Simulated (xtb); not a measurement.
**C2H5NOZn (SMILES [H]/N=C\[O][Zn][CH3]): GFN0-xTB**

Aim: the energy change on altering one bond length of C2H5NOZn at GFN0-xTB, from 2 runs. 

The results are computed with xtb 6.7.1.

16 further runs of the same task are left out: 16 set aside as unsound or not needed.

## (1) The structure to begin with

C2H5NOZn has 10 atoms, charge 0, and is taken as a singlet. SMILES: `[H]/N=C\[O][Zn][CH3]`. Geometry: relaxed at PBE0-D4/def2-TZVP. This is one conformer, not always the lowest.

Bond lengths: C1–Zn2 1.917 Å, Zn2–O3 1.811 Å, O3–C4 1.323 Å, C4–N5 1.267 Å, C1–H6 1.091 Å, C1–H7 1.091 Å, C1–H8 1.091 Å, C4–H9 1.094 Å, N5–H10 1.023 Å. Some angles: C1–Zn2–O3 175.4°, Zn2–O3–C4 125.3°, O3–C4–N5 130.6°, Zn2–C1–H6 110.4°, Zn2–C1–H7 110.2°, Zn2–C1–H8 110.4°, O3–C4–H9 111.8°, N5–C4–H9 117.6°, C4–N5–H10 112.1°, H6–C1–H7 108.6°.

## (2) Energy and forces at GFN0-xTB

The input, detailed.inp:

```
$chrg 0
$spin 0
$end
```

The input, mol.coord:

```
$coord
     -3.272627702627     -2.492170813156     -1.472852541533  c
     -0.338449948920     -1.179189101766      0.196342544349  zn
      2.464580811737     -0.185004187601      1.887647425889  o
      3.485221891647      2.094005518698      1.778421255885  c
      2.820983158841      4.043258016249      0.557280234152  n
     -4.901382649442     -2.444927660041     -0.208436791546  h
     -3.706319848229     -1.364571234592     -3.144504271377  h
     -2.953075014953     -4.442557146383     -2.062636065029  h
      5.173125266163      2.236112923270      2.963468508638  h
      1.227944035782      3.735232657935     -0.494730299427  h
$end
```

Started as:

```sh
$ xtb mol.coord --json --grad --gfn 0 -I detailed.inp > mol.out 2> xtb.err
```

The program printed:

```text
* xtb version 6.7.1
[...]
          :  # basis functions                  30          :
[...]
          :  # electrons                        26          :
[...]
 Zeroth order Hamiltonian       ...        0 min,  0.000 sec ( 12.826%)
[...]
         ::                     SUMMARY                     ::
         :::::::::::::::::::::::::::::::::::::::::::::::::::::
         :: total energy             -14.027322792368 Eh    ::
         :: gradient norm              0.076117533545 Eh/a0 ::
         :: HOMO-LUMO gap              4.587999997080 eV    ::
         ::.................................................::
         :: H0 energy                -14.058715047009 Eh    ::
         :: repulsion energy           0.156551567575 Eh    ::
         :: electrostat energy        -0.100464489330 Eh    ::
         :: -> Gsolv                   0.000000000000 Eh    ::
         ::    -> Gsasa                0.000000000000 Eh    ::
         ::    -> Gshift               0.000000000000 Eh    ::
         :: dispersion energy         -0.002054731244 Eh    ::
         :: short-range corr.         -0.022640092359 Eh    ::
         :: add. restraining           0.000000000000 Eh    ::
         :: total charge              -0.000000000000 e     ::
         :::::::::::::::::::::::::::::::::::::::::::::::::::::
[...]
        13        2.0000           -0.4184102             -11.3855 (HOMO)
        14                         -0.2498043              -6.7975 (LUMO)
[...]
     #   Z          covCN         q      C6AA      α(0)
     1   6 c        3.619    -0.160    26.885     7.556
     2  30 zn       1.638    -0.161   121.933    21.674
     3   8 o        1.586    -0.233    17.775     5.700
     4   6 c        2.750     0.538    19.252     7.162
     5   7 n        1.770    -0.899    50.006    10.509
     6   1 h        0.925     0.129     1.539     1.940
     7   1 h        0.925     0.126     1.569     1.959
     8   1 h        0.925     0.131     1.528     1.933
     9   1 h        0.924     0.083     1.951     2.184
    10   1 h        0.860     0.446     0.405     0.997
[...]
     #   Z sym  total        # sym  WBO       # sym  WBO       # sym  WBO
 ---------------------------------------------------------------------------
     1   6 c    3.766 --     8 h    0.946     7 h    0.946     6 h    0.946
                             2 zn   0.854
     2  30 zn   1.672 --     1 c    0.854     3 o    0.596
     3   8 o    2.223 --     4 c    1.320     2 zn   0.596     5 n    0.200
     4   6 c    3.887 --     5 n    1.597     3 o    1.320     9 h    0.944
     5   7 n    2.780 --     4 c    1.597    10 h    0.947     3 o    0.200
     6   1 h    0.983 --     1 c    0.946
     7   1 h    0.983 --     1 c    0.946
     8   1 h    0.983 --     1 c    0.946
     9   1 h    1.005 --     4 c    0.944
    10   1 h    1.000 --     5 n    0.947
 ---------------------------------------------------------------------------
[...]
          | TOTAL ENERGY              -14.027322792368 Eh   |
          | GRADIENT NORM               0.076117533545 Eh/α |
          | HOMO-LUMO GAP               4.587999997080 eV   |
           -------------------------------------------------
[...]
```

Standard error:

```text
normal termination of xtb
```

Wall time 0.038 s (1 thread of Intel Xeon Platinum 8259CL at 2.50GHz (Skylake/Cascade Lake), shared host).

## (3) The distorted shape at the same level

The input, coord:

```
$coord angs
    -1.8163570    -0.8027060    -0.6233370  C
    -0.2636570    -0.1079060     0.2599630  Zn
     1.2196430     0.4181940     1.1549630  O
     1.7597430     1.6241940     1.0971630  C
     1.4082430     2.6556940     0.4509630  N
    -2.6782570    -0.7777060     0.0457630  H
    -2.0458570    -0.2060060    -1.5079370  H
    -1.5627000    -2.3509000    -1.0915000  H
     2.6529430     1.6993940     1.7242630  H
     0.5652430     2.4926940    -0.1057370  H
$end
```

Started as:

```sh
$ xtb --grad --gfn 0 --chrg 0 --json --parallel 1 -- coord | tee run.log
```

The program printed, cut to the lines that bear on the results:

```text
* xtb version 6.7.1
[...]
          :  # basis functions                  30          :
[...]
          :  # electrons                        26          :
[...]
 Zeroth order Hamiltonian       ...        0 min,  0.000 sec ( 11.875%)
[...]
         ::                     SUMMARY                     ::
         :::::::::::::::::::::::::::::::::::::::::::::::::::::
         :: total energy             -13.960027289581 Eh    ::
         :: gradient norm              0.119876647168 Eh/a0 ::
         :: HOMO-LUMO gap              3.788394961198 eV    ::
         ::.................................................::
         :: H0 energy                -13.972572232317 Eh    ::
         :: repulsion energy           0.137991846598 Eh    ::
         :: electrostat energy        -0.100577436001 Eh    ::
         :: -> Gsolv                   0.000000000000 Eh    ::
         ::    -> Gsasa                0.000000000000 Eh    ::
         ::    -> Gshift               0.000000000000 Eh    ::
         :: dispersion energy         -0.002229375502 Eh    ::
         :: short-range corr.         -0.022640092359 Eh    ::
         :: add. restraining           0.000000000000 Eh    ::
         :: total charge              -0.000000000000 e     ::
         :::::::::::::::::::::::::::::::::::::::::::::::::::::
[...]
        13        2.0000           -0.4177245             -11.3669 (HOMO)
        14                         -0.2785035              -7.5785 (LUMO)
[...]
          | TOTAL ENERGY              -13.960027289581 Eh   |
          | GRADIENT NORM               0.119876647168 Eh/α |
          | HOMO-LUMO GAP               3.788394961198 eV   |
           -------------------------------------------------
[...]
```

Standard error:

```text
normal termination of xtb
```

It took 0.034 s on 1 thread of Intel Xeon Platinum 8259CL at 2.50GHz (Skylake/Cascade Lake), shared host.

## (4) Summary of results

At GFN0-xTB:

```
                                                         quantity         value
                                        first shape: total energy  -14.02732 Eh
                                       first shape: dipole moment        5.48 D
                                         first shape: HOMO energy     -11.39 eV
                                         first shape: LUMO energy      -6.80 eV
                                       first shape: HOMO–LUMO gap       4.59 eV
                                   first shape: dispersion energy  -5.39 kJ/mol
                            first shape: largest force on an atom    3.068 eV/Å
                      first shape: mean polarisability (D4 model)    61.6 bohr³
                                    distorted shape: total energy  -13.96003 Eh
                                   distorted shape: dipole moment        4.50 D
                                     distorted shape: HOMO energy     -11.37 eV
                                     distorted shape: LUMO energy      -7.58 eV
                                   distorted shape: HOMO–LUMO gap       3.79 eV
                               distorted shape: dispersion energy  -5.85 kJ/mol
                        distorted shape: largest force on an atom    3.862 eV/Å
                  distorted shape: mean polarisability (D4 model)    65.4 bohr³
energy change with the C1–H8 bond stretched from 1.091 to 1.637 Å      1.831 eV
```

In words: With the C1–H8 bond stretched from 1.091 to 1.637 Å the energy rises by 1.83 eV (177 kJ/mol). The first shape isn't relaxed at this level, so the change isn't measured from a minimum. The largest force (first shape) is 3.07 eV/Å: the shape isn't a stationary point for this species at this level.
